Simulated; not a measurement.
Predict the output of the script below (unnamed code through its Python package).

The script, `bde.py`:
```python
from dataclasses import dataclass

import dft as az


@dataclass(frozen=True)
class RunConfig:
    basis_set: str = "6-31G*"
    functional: str = "PBE0"
    vdw: str = "d3bj"


opts = RunConfig()


def energy_of(molecule, charge=0, unpaired=0):
    calc = (
        molecule.calculation()
        .basis(gaussian=opts.basis_set)
        .functional(opts.functional, dispersion=opts.vdw)
    )
    if charge:
        calc = calc.charge(charge)
    if unpaired:
        calc = calc.spin("collinear", total=unpaired)
    return calc.run(threads=1, pin="off").report["free_energy_ev"]

def without(molecule, index):
    rest = az.Crystal.molecule()
    for i, site in enumerate(molecule.cartesian_sites):
        if i != index:
            rest = rest.atom(site.symbol, site.position_ang)
    return rest

geometry_ang = [
    ("C", (-2.1873, -0.7872, 0.0745)),
    ("C", (-1.2248, -0.0687, 0.055)),
    ("C", (-0.0493, 0.8149, 0.0314)),
    ("C", (1.2239, 0.0836, -0.0544)),
    ("C", (2.2658, -0.5103, -0.1246)),
    ("H", (-3.0381, -1.4288, 0.0915)),
    ("H", (-0.13, 1.5005, -0.8202)),
    ("H", (-0.0477, 1.4378, 0.9335)),
    ("H", (3.1874, -1.0417, -0.1868)),
]
system = az.Crystal.molecule()
for symbol, xyz in geometry_ang:
    system = system.atom(symbol, xyz)

whole = energy_of(system, 0)
hydrogen = energy_of(az.Crystal.molecule().atom("H", (0, 0, 0)), 0, 1)
print(f"E(molecule) = {whole:.5f} eV, E(H) = {hydrogen:.5f} eV")
for index in [8, 7]:
    radical = energy_of(without(system, index), 0, 1)
    print(f"H{index}: homolysis {96.485332 * (radical + hydrogen - whole):.1f} kJ/mol")
    anion = energy_of(without(system, index), -1)
    print(f"H{index}: loss of a proton {96.485332 * (anion - whole):.1f} kJ/mol")
```

```console
$ python bde.py
E(molecule) = -5239.35121 eV, E(H) = -13.58146 eV
H8: homolysis 571.2 kJ/mol
H8: loss of a proton 1675.5 kJ/mol
H7: homolysis 408.7 kJ/mol
H7: loss of a proton 1624.2 kJ/mol
```

Notes:
- Total energies depend on the basis set; only differences at equal settings carry meaning.
- The geometry is a force-field or estimated start, not a minimum of this method, and the basis set is short of its limit. All parts are taken at fixed geometry, without zero-point energy.
- Anions want diffuse functions, which this basis lacks.
- Timing: 17 s on 1 thread of Arm Neoverse V1, with other jobs on the host, peak memory 0.25 GiB.
